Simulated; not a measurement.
# Ho2C3: one candidate of a structure search, part 4 of 4

The task: take a trial cell of Ho2C3 to zero force and stress.

DFT PBE, scalar-relativistic, plane waves, PAW; 4f electrons in the core of a trivalent norm-conserving potential. The steps go on from the part before.

**5. The same system, input altered**

input.yaml

```yaml
crystal:
  lattice:
    - [4.731000958, 0.0, 0.0]
    - [0.0, 4.731000958, 0.0]
    - [0.0, 0.0, 7.7723397326]
  atoms:
    - { symbol: Ho, position: [0.0, 0.5, 0.5] }
    - { symbol: Ho, position: [0.5, 0.0, 0.5] }
    - { symbol: C, position: [0.5, 0.5, 0.3288344157] }
    - { symbol: C, position: [0.5, 0.5, 0.6711655843] }
    - { symbol: C, position: [0.5, 0.5, 0.5] }
basis:
  ecutwfc: 690
kpoints:
  mp_grid: { grid: [8, 8, 6] }
hamiltonian:
  xc: pbe
  pseudopotentials:
    kind: paw
    paw: { Ho: "pseudopotentials/pbe/nc/lanthanide_3plus/Ho.nc.paw" }
scf:
  occupations: { method: gaussian, width: 0.1 }
  max_iter: 80
output:
  forces: true
  eigenvalues: true
  stress: true
magnetization:
  spin_polarized: true
  initial_magnetization: 7
```

Command:

```sh
dft run input.yaml --threads 1 --pin off --max-ram 2560MiB --backend cpu --events-out ev --progress --plain --runs-dir out
```

What it wrote (excerpt; [...] marks lines left out):

```text
Warning: RAYON_NUM_THREADS=1 ignored (pool sized by the plan → 1); use --threads N
Ho: read from a norm-conserving record beside PAW files; such a site has no one-centre terms, and under a hybrid no exact exchange with its core (scaled_semilocal), whatever hamiltonian.pseudopotentials.frozen_core_exchange says
[...]
Pseudopotentials: kind: paw
Pseudopotential: Ho, nc, valence charge 11, recommended cutoff 680.284656 eV (normal), <dir>
Pseudopotential: C, paw, valence charge 4, recommended cutoff 420 eV (normal), C.paw
Functional definition: PBE
[...]
Crystal: 5 atoms, lattice volume = 173.963 Å³
[...]
WARN: the starting moments were not kept: the SCF closed with an absolute magnetisation of 2.9e-6 μB, where they sum to 7 μB in size (5 sites). That is at most 0.1 of that sum. Measured as dr2_m measures the in/out step, that magnetisation stands 6.7e-13 eV from none, at or under the [...]
Fermi energy:    2.021024 eV
[...]
--- Forces (eV/Å), atoms counted from 1 ---
  atom   1  Ho     0.00000000    -0.00000000     0.00000000
  atom   2  Ho     0.00000000    -0.00000000    -0.00000000
  atom   3  C     -0.00000000     0.00000000     0.00026198
  atom   4  C      0.00000000     0.00000000    -0.00026198
  atom   5  C      0.00000000    -0.00000000    -0.00000000
[...]
--- Stress (GPa, compression-positive) ---
        0.005198       0.000000      -0.000000
        0.000000       0.005198      -0.000000
       -0.000000      -0.000000       0.038197
  P = ⅓ Tr σ = 0.0162 GPa (0.162 kbar)
--- Band table (eV; the first three rows and the last of 120) ---
[... band rows left out ...]
[...]
```

It took 93 s on 1 thread of Arm Neoverse V2, shared host; peak memory 1 GiB.

**6. Can this result be trusted?**

The program finished normally, with warnings (filled band counts differ across k points, mixed paw set, seeded moment not kept). Its log warns: «the starting moments were not kept: the SCF closed with an absolute magnetisation of 2.9e-6 μB, where they sum to 7 μB in size (5 sites) ...»

The suspect setting: magnetization.spin_polarized is true; magnetization.initial_magnetization is 7. What could go wrong: unrealistic starting moment. The run ends with a total moment of 0.00 μB. No harm here: the energy lies within 1 meV an atom of the sound run's.

To undo it: delete magnetization.spin_polarized and magnetization.initial_magnetization (the default then holds).

```tsv
run	ending	energy change	pressure (GPa)	gap (eV)	force (eV/Å)	cycles	time
step 4	converged	0	0.0	0.00	0.00	-	2.9 min
altered	converged	0.0 meV/atom	0.0	0.00	0.00	18	93 s
```

With the changed spin polarisation the energy stays within 0.5 meV/atom: no moment survives, so both runs end on the same non-magnetic state.

**7. Relaxation repeated from the relaxed cell**

input.yaml

```yaml
crystal:
  lattice:
    - [4.731000958, 0.0, 0.0]
    - [0.0, 4.731000958, 0.0]
    - [0.0, 0.0, 7.7723397326]
  atoms:
    - { symbol: Ho, position: [0.0, 0.5, 0.5] }
    - { symbol: Ho, position: [0.5, 0.0, 0.5] }
    - { symbol: C, position: [0.5, 0.5, 0.3288344157] }
    - { symbol: C, position: [0.5, 0.5, 0.6711655843] }
    - { symbol: C, position: [0.5, 0.5, 0.5] }
basis:
  ecutwfc: 690
kpoints:
  mp_grid: { grid: [8, 8, 6] }
hamiltonian:
  xc: pbe
  pseudopotentials:
    kind: paw
    paw: { Ho: "pseudopotentials/pbe/nc/lanthanide_3plus/Ho.nc.paw" }
scf:
  occupations: { method: gaussian, width: 0.1 }
output:
  forces: true
  stress: true
  eigenvalues: true
relax:
  adjacent_minimum: "off"
  f_tol: 0.01
  max_steps: 80
  cell: { stress_tol: 0.05 }
```

Command:

```sh
dft run input.yaml --threads 1 --pin off --max-ram 2560MiB --backend cpu --events-out ev --progress --plain --runs-dir out
```

What it wrote (excerpt; [...] marks lines left out):

```text
Warning: RAYON_NUM_THREADS=1 ignored (pool sized by the plan → 1); use --threads N
Ho: read from a norm-conserving record beside PAW files; such a site has no one-centre terms, and under a hybrid no exact exchange with its core (scaled_semilocal), whatever hamiltonian.pseudopotentials.frozen_core_exchange says
[...]
[... 2 set-up lines as earlier in the session ...]
[...]
  cell:  # Å, volume = 173.9634 Å³
    - [4.731000958, 0.0, 0.0]
    - [0.0, 4.731000958, 0.0]
    - [0.0, 0.0, 7.7723397326]
  atoms:
    - { symbol: Ho, position: [0.0, 0.49999999999999994, 0.5] }
    - { symbol: Ho, position: [0.49999999999999994, 0.0, 0.5] }
    - { symbol: C, position: [0.49999999999999994, 0.49999999999999994, 0.32883441570000005] }
    - { symbol: C, position: [0.49999999999999994, 0.49999999999999994, 0.6711655843] }
    - { symbol: C, position: [0.49999999999999994, 0.49999999999999994, 0.5] }
```

Run time: 58 s. Hardware: 1 thread of Arm Neoverse V2, shared host; peak memory 0.7 GiB.

The steps of the relaxation:

| step | energy from step 1 (eV/cell) | largest force component (eV/Å) | pressure (GPa) | volume (Å³) |
| --- | --- | --- | --- | --- |
| 1 | 0.0000 | 0.0001 | 0.02 | 173.96 |
| 2 | 0.0000 | 0.0003 | 0.02 | 173.96 |

Step 1 is the start. Step 2 repeats the geometry before it on a plane-wave basis chosen anew for that cell, so its energy need not be comparable with the rows above.

|  | before | after | change |
| --- | --- | --- | --- |
| a (Å) | 4.731 | 4.731 | 0.0 % |
| b (Å) | 4.731 | 4.731 | 0.0 % |
| c (Å) | 7.772 | 7.772 | 0.0 % |
| volume (Å³/atom) | 34.79 | 34.79 | 0.0 % |
| shortest distance (Å) | 1.330 | 1.330 | 0.0 % |
| space group (0.01 Å) | P4/mmm | P4/mmm | same |

The run keeps the 16 symmetry operations of the start, so it could not have lowered the symmetry.

**8. Results**

What follows sums up all 4 parts. Changes of volume or cell count from the first structure of part 1.

| quantity | value |
| --- | --- |
| symmetry at the end (tolerance 0.05 Å) | space group P4/mmm (No. 123) |
| conventional cell | a = 4.731 Å, b = 4.731 Å, c = 7.772 Å, α = 90.00°, β = 90.00°, γ = 90.00° |
| volume | 34.79 Å³/atom |
| energy over the elements | +0.80 eV/atom |
| gap on the mesh | none (metal) |

In words: The space group P4/mmm (No. 123) is kept, and the volume per atom grows by 103.3 % from the first guess. The formation energy is positive, so the separate elements lie lower. No finished test with a distortion of lower symmetry is shown, so the end may be a saddle point. Spin-orbit coupling is left out for Ho. Layers here are held mostly by dispersion, which this level lacks, so their spacing and the stiffness across them are unreliable there. The lanthanide's 4f electrons sit in the core of its potential, so it is trivalent by construction and shows no f bands or moments.
